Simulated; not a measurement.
# Bi2S: a trial structure relaxed, part 2 of 3

Aim: relax Bi2S from this start, ThSi2 type (I4_1/amd, No. 141), and see where it ends.

DFT PBE, scalar-relativistic, plane waves, PAW. Earlier steps stand in the parts before.

### 3 Coarse relaxation

input.yaml, as its differences from that of step 2:

```diff
@@ -25 +25,6 @@
   eigenvalues: true
+relax:
+  adjacent_minimum: "off"
+  f_tol: 0.04
+  max_steps: 70
+  cell: { stress_tol: 0.4 }
```

The run is started by

```bash
$ dft run input.yaml --threads 1 --pin off --max-ram 2560MiB --backend cpu --events-out ev --progress --plain --runs-dir out
```

Output:

```text
Warning: RAYON_NUM_THREADS=1 ignored (pool sized by the plan → 1); use --threads N
basis.fft_grid_basis auto: the FFT boxes are laid along the combinations [[1, 0, 1], [0, 1, 1], [0, 0, 1]] of the cell's own vectors, 4.709, 4.709 and 8.837 Å long. The dense box has 32×32×60 points. Along the cell's own vectors, as sized, it would have 60×60×60, 3.52 times as many. Of the 16 symmetry operations that the crystal satisfies within crystal.symmetry.tolerance (time reversal apart; of a slab, those that keep its plane) the dense box along the cell's own vectors carries 16, and the one as laid loses 12 of those. basis.fft_grid_basis: typed keeps the cell's own vectors: state it where this run's energies or levels are differenced outside the engine with another run's, or held beside a run that keeps those vectors.
Engine: dft, aarch64-unknown-linux-gnu
Pseudopotentials: kind: paw
Pseudopotential: Bi, paw, valence charge 15, recommended cutoff 420 eV (normal), Bi.paw
Pseudopotential: S, paw, valence charge 6, recommended cutoff 420 eV (normal), S.paw
Functional definition: PBE
  parameter kappa = 0.804
  parameter beta = 0.06672455060314922
  exchange = pbe_x(kappa = kappa, mu = beta*pi^2/3)
  correlation = pbe_c(beta = beta)
Crystal: 6 atoms, lattice volume = 181.513 Å³
Basis set: ecut = 420 eV, 3587 PW (Γ), FFT grids on a1+a3, a2+a3, a3, exchange–correlation on 64×64×120 points (8 copies of the dense FFT grid, shifted against one another)
Bands: 44, of which v1, the nominal top of the filled ones, is band 36 counted from 1 (35 counted from 0)
Symmetry: 16 space group operations
Space group: I41/amd (ITA 141), of the structure as read, at distance tolerance 5.7e-5 Å
k-points: 30 of 216
Non-local potential: Bi, projectors of the file, l = 0: 2, l = 1: 2, l = 2: 2, l = 3: 2
Non-local potential: S, projectors of the file, l = 0: 2, l = 1: 2, l = 2: 2
PAW form: soft (Blöchl's): semilocal exchange-correlation on the pseudo side does not see the compensation charge
PAW one-centre angular grid: Bi, 590 points (default); XC on 64 Gauss nodes
PAW one-centre angular grid: S, 110 points (default); XC on 64 Gauss nodes
Initial density: superposition of atomic densities (neutral atoms: chi_scale 0, normalization atom), corrected by the library's trained network
Initial wavefunctions: pseudopotential atomic-orbital guess
Functional: x = pbe(κ = 0.804, μ = 0.2195149727645171), c = pbe(β = 0.06672455060314922)
SCF iter   1: F=—  HF=-51384.781295 eV  |F-HF|=—  |Δ(HF+E_count)|=         —  Δρ=2.26e-3  dr2=1.04e-2  ethr=1.77e-3  ⟨swp⟩=8.0  Hψ=5354  notcnv=0
preconditioner: auto → Kerker (q_TF=auto, 2.339 Å⁻¹)  [metal: Δε(μ)=0.041 eV  Ē_g=8.237 eV  σ=0.100 eV  W_gap=0.22  n_scr=42 (ndim 8)  ℏωp=15.6 eV  f_vac=0.000  D(μ)=5.89/eV (n_scr^D=42)]
SCF iter   2: F=—  HF=-51384.784615 eV  |F-HF|=—  |Δ(HF+E_count)|=   3.32e-3  Δρ=1.38e-3  dr2=5.00e-3  ethr=1.44e-5  ⟨swp⟩=2.4  Hψ=2379  notcnv=0
SCF iter   3: F=—  HF=-51384.784845 eV  |F-HF|=—  |Δ(HF+E_count)|=   2.30e-4  Δρ=3.17e-4  dr2=3.11e-4  ethr=6.94e-6  ⟨swp⟩=2.0  Hψ=1707  notcnv=0
SCF iter   4: F=—  HF=-51384.784858 eV  |F-HF|=—  |Δ(HF+E_count)|=   1.35e-5  Δρ=1.41e-4  dr2=8.89e-5  ethr=4.32e-7  ⟨swp⟩=2.1  Hψ=2213  notcnv=0
SCF iter   5: F=—  HF=-51384.785148 eV  |F-HF|=—  |Δ(HF+E_count)|=   2.90e-4  Δρ=4.31e-5  dr2=8.68e-6  ethr=1.24e-7  ⟨swp⟩=2.0  Hψ=1589  notcnv=0
SCF iter   6: F=—  HF=-51384.785151 eV  |F-HF|=—  |Δ(HF+E_count)|=   2.90e-6  Δρ=1.61e-5  dr2=1.17e-6  ethr=1.21e-8  ⟨swp⟩=2.1  Hψ=1792  notcnv=0
SCF iter   7: F=-51384.785151 eV  HF=-51384.785151 eV  |F-HF|=1.17e-8  |Δ(HF+E_count)|=   4.27e-7  Δρ=4.67e-6  dr2=4.75e-8  ethr=1.39e-10  ⟨swp⟩=10.1  Hψ=7187  notcnv=0
SCF 1 converged in 7 iterations: F = -51384.785151 eV  dr2 = 4.75e-8
relax step   1: F+E_penalty+E_count = -51384.78515117 eV  Δ(F+E_penalty+E_count) = +0.000e0 eV  max|allowed force component| = 7.849e-2 eV/Å  Δτ_max = 0.0000 Å  P = +9.987 GPa  Ω = 181.513 Å³  (7 SCF iters, dr2 threshold 1.00e-7 eV, accepted)
Crystal: 6 atoms, lattice volume = 195.073 Å³
Basis set: ecut = 420 eV, 3821 PW (Γ), FFT grids on a1+a3, a2+a3, a3, exchange–correlation on 64×64×120 points (8 copies of the dense FFT grid, shifted against one another)
Initial density: handed on by an earlier stage of this run
Initial wavefunctions: those handed on with the density
iter 1 solved again at ethr=9.78e-6 eV; its pass at ethr=3.10e-3 eV (dr2=7.04e-3 eV) is discarded
SCF iter   1: F=—  HF=-51385.688152 eV  |F-HF|=—  |Δ(HF+E_count)|=         —  Δρ=1.67e-3  dr2=6.68e-3  ethr=9.78e-6  ⟨swp⟩=2.1  Hψ=8216  notcnv=0
preconditioner: auto → Kerker (q_TF=auto, 2.311 Å⁻¹)  [metal: Δε(μ)=0.013 eV  Ē_g=7.884 eV  σ=0.100 eV  W_gap=0.07  n_scr=42 (ndim 8)  ℏωp=15.0 eV  f_vac=0.000  D(μ)=5.85/eV (n_scr^D=42)]
SCF iter   2: F=—  HF=-51385.687642 eV  |F-HF|=—  |Δ(HF+E_count)|=   5.09e-4  Δρ=1.07e-3  dr2=3.06e-3  ethr=9.28e-6  ⟨swp⟩=1.0  Hψ=1320  notcnv=0
SCF iter   3: F=—  HF=-51385.687541 eV  |F-HF|=—  |Δ(HF+E_count)|=   1.01e-4  Δρ=2.10e-4  dr2=1.77e-4  ethr=4.26e-6  ⟨swp⟩=2.4  Hψ=1702  notcnv=0
SCF iter   4: F=—  HF=-51385.687827 eV  |F-HF|=—  |Δ(HF+E_count)|=   2.86e-4  Δρ=7.84e-5  dr2=1.47e-5  ethr=2.46e-7  ⟨swp⟩=2.9  Hψ=2412  notcnv=0
SCF iter   5: F=—  HF=-51385.687834 eV  |F-HF|=—  |Δ(HF+E_count)|=   7.59e-6  Δρ=3.03e-5  dr2=2.49e-6  ethr=2.05e-8  ⟨swp⟩=2.3  Hψ=1991  notcnv=0
SCF iter   6: F=-51385.687837 eV  HF=-51385.687837 eV  |F-HF|=1.44e-7  |Δ(HF+E_count)|=   2.48e-6  Δρ=7.28e-6  dr2=1.52e-7  ethr=8.33e-10  ⟨swp⟩=7.7  Hψ=6045  notcnv=0
SCF 2 converged in 6 iterations: F = -51385.687837 eV  dr2 = 1.52e-7
relax step   2: F+E_penalty+E_count = -51385.68783690 eV  Δ(F+E_penalty+E_count) = -9.027e-1 eV  max|allowed force component| = 5.978e-1 eV/Å  Δτ_max = 0.0012 Å  P = +4.485 GPa  Ω = 195.073 Å³  energy of the carried Pulay correction = -2.374e-3 eV  (6 SCF iters, dr2 threshold 6.00e-7 eV, accepted)
Crystal: 6 atoms, lattice volume = 203.180 Å³
Basis set: ecut = 420 eV, 3959 PW (Γ), FFT grids on a1+a3, a2+a3, a3, exchange–correlation on 64×64×120 points (8 copies of the dense FFT grid, shifted against one another)
iter 1 solved again at ethr=4.32e-6 eV; its pass at ethr=3.10e-3 eV (dr2=3.11e-3 eV) is discarded
SCF iter   1: F=—  HF=-51386.257229 eV  |F-HF|=—  |Δ(HF+E_count)|=         —  Δρ=1.42e-3  dr2=3.02e-3  ethr=4.32e-6  ⟨swp⟩=2.4  Hψ=7987  notcnv=0
preconditioner: auto → Kerker (q_TF=auto, 2.295 Å⁻¹)  [metal: Δε(μ)=0.021 eV  Ē_g=7.645 eV  σ=0.100 eV  W_gap=0.12  n_scr=42 (ndim 8)  ℏωp=14.7 eV  f_vac=0.000  D(μ)=5.53/eV (n_scr^D=42)]
SCF iter   2: F=—  HF=-51386.257574 eV  |F-HF|=—  |Δ(HF+E_count)|=   3.45e-4  Δρ=8.75e-4  dr2=1.33e-3  ethr=4.20e-6  ⟨swp⟩=1.0  Hψ=1320  notcnv=0
SCF iter   3: F=—  HF=-51386.258051 eV  |F-HF|=—  |Δ(HF+E_count)|=   4.77e-4  Δρ=1.54e-4  dr2=1.02e-4  ethr=1.85e-6  ⟨swp⟩=2.1  Hψ=1678  notcnv=0
SCF iter   4: F=—  HF=-51386.258304 eV  |F-HF|=—  |Δ(HF+E_count)|=   2.53e-4  Δρ=4.83e-5  dr2=8.89e-6  ethr=1.42e-7  ⟨swp⟩=2.0  Hψ=1805  notcnv=0
SCF iter   5: F=—  HF=-51386.258308 eV  |F-HF|=—  |Δ(HF+E_count)|=   4.00e-6  Δρ=1.92e-5  dr2=1.64e-6  ethr=1.24e-8  ⟨swp⟩=2.0  Hψ=1735  notcnv=0
SCF iter   6: F=-51386.258308 eV  HF=-51386.258308 eV  |F-HF|=2.68e-8  |Δ(HF+E_count)|=   7.74e-7  Δρ=6.58e-6  dr2=2.03e-7  ethr=8.33e-10  ⟨swp⟩=7.2  Hψ=5773  notcnv=0
SCF 3 converged in 6 iterations: F = -51386.258308 eV  dr2 = 2.03e-7
relax step   3: F+E_penalty+E_count = -51386.25830845 eV  Δ(F+E_penalty+E_count) = -5.705e-1 eV  max|allowed force component| = 3.223e-1 eV/Å  Δτ_max = 0.0462 Å  P = +1.299 GPa  Ω = 203.180 Å³  energy of the carried Pulay correction = -3.713e-3 eV  (6 SCF iters, dr2 threshold 6.00e-7 eV, accepted)
[... from here on, the SCF cycles and remarks between the steps are left out ...]
relax step   4: F+E_penalty+E_count = -51386.82693087 eV  Δ(F+E_penalty+E_count) = -5.686e-1 eV  max|allowed force component| = 2.513e-1 eV/Å  Δτ_max = 0.0481 Å  P = +0.257 GPa  Ω = 200.073 Å³  energy of the carried Pulay correction = -3.206e-3 eV  (6 SCF iters, dr2 threshold 6.00e-7 eV, accepted)
relax step   5: F+E_penalty+E_count = -51387.39194256 eV  Δ(F+E_penalty+E_count) = -5.650e-1 eV  max|allowed force component| = 3.892e-2 eV/Å  Δτ_max = 0.0494 Å  P = -0.682 GPa  Ω = 194.482 Å³  energy of the carried Pulay correction = -2.274e-3 eV  (6 SCF iters, dr2 threshold 6.00e-7 eV, accepted)
relax step   6: F+E_penalty+E_count = -51387.91951009 eV  Δ(F+E_penalty+E_count) = -5.276e-1 eV  max|allowed force component| = 1.591e-1 eV/Å  Δτ_max = 0.0452 Å  P = -0.872 GPa  Ω = 184.033 Å³  energy of the carried Pulay correction = -4.544e-4 eV  (6 SCF iters, dr2 threshold 6.00e-7 eV, accepted)
relax step   7: F+E_penalty+E_count = -51388.20824729 eV  Δ(F+E_penalty+E_count) = -2.887e-1 eV  max|allowed force component| = 9.100e-2 eV/Å  Δτ_max = 0.0336 Å  P = +0.071 GPa  Ω = 170.706 Å³  energy of the carried Pulay correction = +2.023e-3 eV  (7 SCF iters, dr2 threshold 6.00e-7 eV, accepted)
relax step   8: F+E_penalty+E_count = -51388.23415150 eV  Δ(F+E_penalty+E_count) = -2.590e-2 eV  max|allowed force component| = 4.614e-2 eV/Å  Δτ_max = 0.0076 Å  P = -2.094 GPa  Ω = 168.513 Å³  energy of the carried Pulay correction = +2.448e-3 eV  (6 SCF iters, dr2 threshold 6.00e-7 eV, accepted)
relax step   9: F+E_penalty+E_count = -51387.89106307 eV  Δ(F+E_penalty+E_count) = +3.431e-1 eV  max|allowed force component| = 1.056e0 eV/Å  Δτ_max = 0.0414 Å  P = +6.560 GPa  Ω = 149.216 Å³  energy of the carried Pulay correction = +6.439e-3 eV  (7 SCF iters, dr2 threshold 6.00e-7 eV, rejected (line search))
relax step  10: F+E_penalty+E_count = -51388.26383072 eV  Δ(F+E_penalty+E_count) = -2.968e-2 eV  max|allowed force component| = 1.028e-1 eV/Å  Δτ_max = 0.0046 Å  P = +0.363 GPa  Ω = 165.317 Å³  energy of the carried Pulay correction = +3.078e-3 eV  (9 SCF iters, accepted)
relax step  11: F+E_penalty+E_count = -51388.26607303 eV  Δ(F+E_penalty+E_count) = -2.242e-3 eV  max|allowed force component| = 3.424e-3 eV/Å  Δτ_max = 0.0050 Å  P = +0.044 GPa  Ω = 165.405 Å³  energy of the carried Pulay correction = +3.061e-3 eV  (5 SCF iters, dr2 threshold 6.00e-7 eV, accepted)
relax step  12: F+E_penalty+E_count = -51388.66233698 eV  Δ(F+E_penalty+E_count) = -3.963e-1 eV  max|allowed force component| = 7.284e-2 eV/Å  Δτ_max = 0.0000 Å  P = +3.000 GPa  Ω = 165.405 Å³  stress off target by 8.37e0 GPa  SCF on the basis re-selected at this cell (its energy is not comparable with the rows above)  (7 SCF iters)
relax step  13: F+E_penalty+E_count = -51388.89677992 eV  Δ(F+E_penalty+E_count) = -2.344e-1 eV  max|allowed force component| = 2.893e-2 eV/Å  Δτ_max = 0.0091 Å  P = +2.068 GPa  Ω = 166.082 Å³  energy of the carried Pulay correction = -1.290e-4 eV  (6 SCF iters, dr2 threshold 6.00e-7 eV, accepted)
relax step  14: F+E_penalty+E_count = -51389.13760450 eV  Δ(F+E_penalty+E_count) = -2.408e-1 eV  max|allowed force component| = 6.662e-2 eV/Å  Δτ_max = 0.0057 Å  P = +1.455 GPa  Ω = 165.494 Å³  energy of the carried Pulay correction = -3.537e-5 eV  (6 SCF iters, dr2 threshold 6.00e-7 eV, accepted)
relax step  15: F+E_penalty+E_count = -51389.25343904 eV  Δ(F+E_penalty+E_count) = -1.158e-1 eV  max|allowed force component| = 7.743e-2 eV/Å  Δτ_max = 0.0005 Å  P = +0.818 GPa  Ω = 165.686 Å³  energy of the carried Pulay correction = -8.088e-5 eV  (6 SCF iters, dr2 threshold 6.00e-7 eV, accepted)
relax step  16: F+E_penalty+E_count = -51389.30324330 eV  Δ(F+E_penalty+E_count) = -4.980e-2 eV  max|allowed force component| = 2.231e-2 eV/Å  Δτ_max = 0.0111 Å  P = -0.501 GPa  Ω = 167.660 Å³  energy of the carried Pulay correction = -4.420e-4 eV  (7 SCF iters, dr2 threshold 6.00e-7 eV, accepted)
relax step  17: F+E_penalty+E_count = -51389.31280246 eV  Δ(F+E_penalty+E_count) = -9.559e-3 eV  max|allowed force component| = 1.217e-1 eV/Å  Δτ_max = 0.0008 Å  P = -0.340 GPa  Ω = 166.250 Å³  energy of the carried Pulay correction = -1.995e-4 eV  (6 SCF iters, dr2 threshold 6.00e-7 eV, accepted)
relax step  18: F+E_penalty+E_count = -51389.31674495 eV  Δ(F+E_penalty+E_count) = -3.942e-3 eV  max|allowed force component| = 2.235e-1 eV/Å  Δτ_max = 0.0494 Å  P = +0.207 GPa  Ω = 162.289 Å³  energy of the carried Pulay correction = +5.068e-4 eV  (7 SCF iters, dr2 threshold 6.00e-7 eV, accepted)
relax step  19: F+E_penalty+E_count = -51389.32598282 eV  Δ(F+E_penalty+E_count) = -9.238e-3 eV  max|allowed force component| = 5.187e-2 eV/Å  Δτ_max = 0.0304 Å  P = -0.067 GPa  Ω = 164.321 Å³  energy of the carried Pulay correction = +1.425e-4 eV  (6 SCF iters, dr2 threshold 6.00e-7 eV, accepted)
relax step  20: F+E_penalty+E_count = -51389.32955941 eV  Δ(F+E_penalty+E_count) = -3.577e-3 eV  max|allowed force component| = 1.382e-3 eV/Å  Δτ_max = 0.0095 Å  P = +0.001 GPa  Ω = 163.412 Å³  energy of the carried Pulay correction = +3.040e-4 eV  (6 SCF iters, dr2 threshold 1.68e-7 eV, accepted)
relax step  21: F+E_penalty+E_count = -51389.34943283 eV  Δ(F+E_penalty+E_count) = -1.987e-2 eV  max|allowed force component| = 5.896e-4 eV/Å  Δτ_max = 0.0000 Å  P = +0.243 GPa  Ω = 163.412 Å³  stress off target by 8.38e-1 GPa  SCF on the basis re-selected at this cell (its energy is not comparable with the rows above)  (5 SCF iters)
relax step  22: F+E_penalty+E_count = -51389.36355334 eV  Δ(F+E_penalty+E_count) = -1.412e-2 eV  max|allowed force component| = 3.570e-2 eV/Å  Δτ_max = 0.0065 Å  P = +0.195 GPa  Ω = 162.699 Å³  energy of the carried Pulay correction = +1.267e-4 eV  (6 SCF iters, dr2 threshold 6.00e-7 eV, accepted)
relax step  23: F+E_penalty+E_count = -51389.36403493 eV  Δ(F+E_penalty+E_count) = -4.816e-4 eV  max|allowed force component| = 3.350e-2 eV/Å  Δτ_max = 0.0008 Å  P = -0.265 GPa  Ω = 163.954 Å³  energy of the carried Pulay correction = -9.546e-5 eV  (4 SCF iters, dr2 threshold 5.83e-7 eV, accepted)
iter 1 solved again at ethr=2.35e-7 eV; its pass at ethr=3.10e-3 eV (dr2=1.69e-4 eV) is discarded
SCF iter   1: F=—  HF=-51389.363535 eV  |F-HF|=—  |Δ(HF+E_count)|=         —  Δρ=1.57e-4  dr2=1.44e-6  ethr=2.35e-7  ⟨swp⟩=3.3  Hψ=9300  notcnv=0
preconditioner: auto → Kerker (q_TF=auto, 2.379 Å⁻¹)  [metal: Δε(μ)=0.103 eV  Ē_g=17.561 eV  σ=0.100 eV  W_gap=0.44  n_scr=32 (ndim 8)  ℏωp=24.6 eV  f_vac=0.000  D(μ)=4.04/eV (n_scr^D=24)]
SCF iter   2: F=—  HF=-51389.364045 eV  |F-HF|=—  |Δ(HF+E_count)|=   5.10e-4  Δρ=7.98e-5  dr2=4.96e-7  ethr=2.00e-9  ⟨swp⟩=2.0  Hψ=1940  notcnv=0
SCF iter   3: F=—  HF=-51389.364129 eV  |F-HF|=—  |Δ(HF+E_count)|=   8.34e-5  Δρ=3.54e-6  dr2=4.60e-8  ethr=6.89e-10  ⟨swp⟩=2.0  Hψ=1558  notcnv=0
SCF iter   4: F=-51389.364129 eV  HF=-51389.364129 eV  |F-HF|=2.11e-10  |Δ(HF+E_count)|=   7.71e-8  Δρ=1.25e-6  dr2=2.13e-9  ethr=5.33e-12  ⟨swp⟩=4.6  Hψ=5946  notcnv=0
SCF 24 converged in 4 iterations: F = -51389.364129 eV  dr2 = 2.13e-9
relax step  24: F+E_penalty+E_count = -51389.36412899 eV  Δ(F+E_penalty+E_count) = -9.406e-5 eV  max|allowed force component| = 3.340e-2 eV/Å  Δτ_max = 0.0000 Å  P = -0.266 GPa  Ω = 163.954 Å³  stress off target by 3.44e-1 GPa  SCF on the basis re-selected at this cell (its energy is not comparable with the rows above)  (4 SCF iters)
basis re-selected at this cell: Δ(F+E_penalty+E_count) = -9.406e-5 eV, ΔP = -0.001 GPa vs the last step (what re-selecting the basis moved, of the pressure what is left beyond the Pulay correction that the steps carried, after the strain that the cell walked since its last selection, with what the two solves' SCF thresholds leave and, on support functions, any second-order correction that the steps lacked; it is no measure of the basis error at this ecutwfc). This SCF's stress stands 3.44e-1 GPa from its target on what of the cell is left free (relax.cell.stress_tol is 4.00e-1 GPa) and its largest allowed force component is 3.34e-2 eV/Å (relax.f_tol is 4.00e-2 eV/Å): within both
SCF converged after 4 iterations
Free energy (F): -51389.364129 eV
Harris-Foulkes:  -51389.364129 eV  (|F-HF|=2.11e-10)
Internal energy: -51389.343917 eV  (E = F + TS)
E sigma→0 (E₀):  -51389.354023 eV
Entropy (-TS):   -0.020212 eV (-3.369 meV/atom)
Fermi energy:    10.419335 eV
--- Per-component energies (eV) ---
  E_band       = -362.366945
  E_kinetic    = 1415.698896
  E_local      = -6032.354699  (includes V_loc(G=0)·N_el)
  E_nonlocal   = 2300.281167
  E_hartree    = 1929.083009
  E_xc         = -798.487525
  E_vxc        = -750.416417  (∫ρ·V_xc dr)
  E_paw        = -43852.193738  (= ΣΔE_a)
  E_vpaw       = -1153.741040  (= ΣTr[D̂ρ^β])
  E_aug_tail   = -0.001727  (compensation charges beyond the density's cutoff)
  E_ewald      = -6351.369299
  E_smearing   = -0.020212  (= −TS)
  E_closure    = 0.000000  (closes the sum)
  Σ components = -51389.364129   (vs F -51389.364129, Δ=0.00e0)
--- Forces (eV/Å), atoms counted from 1 ---
  atom   1  Bi    -0.00000000     0.00000000     0.03339740
  atom   2  Bi     0.00000000     0.00000000     0.03339740
  atom   3  Bi     0.00000000     0.00000000    -0.03339740
  atom   4  Bi     0.00000000     0.00000000    -0.03339740
  atom   5  S     -0.00000000     0.00000000     0.00000000
  atom   6  S     -0.00000000    -0.00000000     0.00000000
  max |Σ_I F_I| component: 6.94e-18 eV/Å
--- Stress (GPa, compression-positive) ---
       -0.344367      -0.000000       0.000000
       -0.000000      -0.344367       0.000000
       -0.000000      -0.000000      -0.109167
  P = ⅓ Tr σ = -0.2660 GPa (-2.660 kbar)
--- Band table (eV; the first three rows and the last of 30) ---
  k-point 0: bands = ["-12.7944", "-12.7886", "-12.7800", "-12.7781", "-12.7188", "-12.7133", "-12.7133", "-12.7003", "-12.6893", "-12.6683", "-12.6683", "-12.6678", "-12.6363", "-12.6353", "-12.6217", "-12.6207", "-12.6204", "-12.6204", "-12.5818", "-12.5818", "-3.9117", "-3.6059", "-2.1946", "-0.6597", "-0.5197", "1.0929", "6.5364", "7.8568", "8.4203", "8.4203", "8.4335", "8.4335", "8.4706", "11.0843", "11.2676", "12.2263", "12.2263", "12.3879", "12.3879", "14.3948", "14.3948", "14.4907", "14.4907", "14.7812"]
  k-point 1: bands = ["-12.7592", "-12.7468", "-12.7453", "-12.7341", "-12.7261", "-12.7253", "-12.6972", "-12.6785", "-12.6776", "-12.6755", "-12.6637", "-12.6570", "-12.6561", "-12.6397", "-12.6377", "-12.6370", "-12.6285", "-12.6281", "-12.5928", "-12.5890", "-3.3715", "-3.1031", "-1.6582", "-0.4392", "-0.1953", "0.8183", "6.3540", "6.8863", "7.2951", "7.4634", "7.6878", "7.9772", "9.2808", "10.0674", "10.2856", "10.6800", "11.8113", "11.9784", "12.0687", "12.2306", "12.8366", "12.9653", "14.2996", "14.7562"]
  k-point 2: bands = ["-12.7498", "-12.7392", "-12.7303", "-12.7100", "-12.7014", "-12.7001", "-12.6983", "-12.6970", "-12.6709", "-12.6672", "-12.6510", "-12.6507", "-12.6442", "-12.6364", "-12.6258", "-12.6253", "-12.6101", "-12.6029", "-12.5906", "-12.5852", "-2.0623", "-1.9659", "-0.2753", "-0.2701", "0.4879", "0.8168", "5.9206", "5.9538", "6.4197", "6.6675", "6.8131", "6.9516", "7.9882", "8.7101", "8.7413", "9.3551", "10.0013", "10.1473", "10.5714", "11.2687", "11.8737", "12.1955", "12.4687", "14.1994"]
  k-point 29: bands = ["-12.7922", "-12.7922", "-12.7782", "-12.7782", "-12.7137", "-12.7137", "-12.7130", "-12.7130", "-12.6753", "-12.6753", "-12.6672", "-12.6672", "-12.6359", "-12.6359", "-12.6215", "-12.6215", "-12.6212", "-12.6212", "-12.5813", "-12.5813", "-3.7830", "-3.7830", "-1.6752", "-1.6752", "0.5470", "0.5470", "7.0239", "7.0239", "8.3688", "8.3688", "8.4897", "8.4897", "9.5552", "9.5552", "11.9066", "11.9066", "13.1594", "13.1594", "13.1843", "13.1843", "13.4476", "13.4476", "15.0124", "15.0124"]
--- Relaxed structure (21 steps of the walk, 20 accepted, 3 SCFs on fresh bases) ---
  F+E_penalty+E_count = -51389.36412899 eV   max|allowed force component| = 3.340e-2 eV/Å   (the final SCF, on the basis selected at the relaxed cell)
  cell:  # Å, volume = 163.9538 Å³
    - [-1.7714848667673968, 1.7714848667673968, 13.061305017094702]
    - [1.7714848667673968, -1.7714848667673968, 13.061305017094702]
    - [1.7714848667673968, 1.7714848667673968, -13.061305017094702]
  atoms:
    - { symbol: Bi, position: [0.4288720570515861, 0.4288720570515861, -4.723166994198825e-34] }
    - { symbol: Bi, position: [0.1788720570515862, 0.6788720570515863, 0.5] }
    - { symbol: Bi, position: [0.3211279429484139, 0.821127942948414, 0.5] }
    - { symbol: Bi, position: [0.5711279429484142, 0.5711279429484142, 5.013123683557983e-34] }
    - { symbol: S, position: [-1.056226265966024e-18, -1.0562262659660246e-18, -1.8908469967401872e-34] }
    - { symbol: S, position: [0.7500000000000001, 0.24999999999999994, 0.5000000000000001] }
```

It took 5.6 min on 1 thread of Arm Neoverse V2, shared host; peak memory 0.5 GiB.

The steps of the relaxation:

| step | energy from step 1 (eV/cell) | largest force component (eV/Å) | pressure (GPa) | volume (Å³) |
| --- | --- | --- | --- | --- |
| 1 | 0.0000 | 0.0785 | 9.99 | 181.51 |
| 2 | -0.9027 | 0.5978 | 4.48 | 195.07 |
| 3 | -1.4732 | 0.3223 | 1.30 | 203.18 |
| 4 | -2.0418 | 0.2513 | 0.26 | 200.07 |
| 5 | -2.6068 | 0.0389 | -0.68 | 194.48 |
| 6 | -3.1344 | 0.1591 | -0.87 | 184.03 |
| 7 | -3.4231 | 0.0910 | 0.07 | 170.71 |
| 8 | -3.4490 | 0.0461 | -2.09 | 168.51 |
| 9 | -3.1059 | 1.0561 | 6.56 | 149.22 |
| 10 | -3.4787 | 0.1028 | 0.36 | 165.32 |
| 11 | -3.4809 | 0.0034 | 0.04 | 165.41 |
| 12 | -3.8772 | 0.0728 | 3.00 | 165.41 |
| 13 | -4.1116 | 0.0289 | 2.07 | 166.08 |
| 14 | -4.3525 | 0.0666 | 1.46 | 165.49 |
| 15 | -4.4683 | 0.0774 | 0.82 | 165.69 |
| 16 | -4.5181 | 0.0223 | -0.50 | 167.66 |
| 17 | -4.5277 | 0.1217 | -0.34 | 166.25 |
| 18 | -4.5316 | 0.2235 | 0.21 | 162.29 |
| 19 | -4.5408 | 0.0519 | -0.07 | 164.32 |
| 20 | -4.5444 | 0.0014 | 0.00 | 163.41 |
| 21 | -4.5643 | 0.0006 | 0.24 | 163.41 |
| 22 | -4.5784 | 0.0357 | 0.19 | 162.70 |
| 23 | -4.5789 | 0.0335 | -0.26 | 163.95 |
| 24 | -4.5790 | 0.0334 | -0.27 | 163.95 |

Step 1 is the start. Steps 12, 21, 24 each repeat the geometry before them on a plane-wave basis chosen anew, so the energy can jump there without any move. Step 9 was tried and not accepted.

Lengths and angles in the start's conventional setting:

|  | before | after | change |
| --- | --- | --- | --- |
| a (Å) | 4.709 | 3.543 | -24.8 % |
| b (Å) | 4.709 | 3.543 | -24.8 % |
| c (Å) | 16.372 | 26.123 | +59.6 % |
| volume (Å³/atom) | 30.25 | 27.33 | -9.7 % |
| shortest distance (Å) | 2.718 | 3.119 | +14.7 % |
| space group (0.01 Å) | I4_1/amd | I4_1/amd | same |

Forces and stress were held to the start's 16 operations: a distortion of lower symmetry was not tested.

(Part 2 of 3 ends here.)
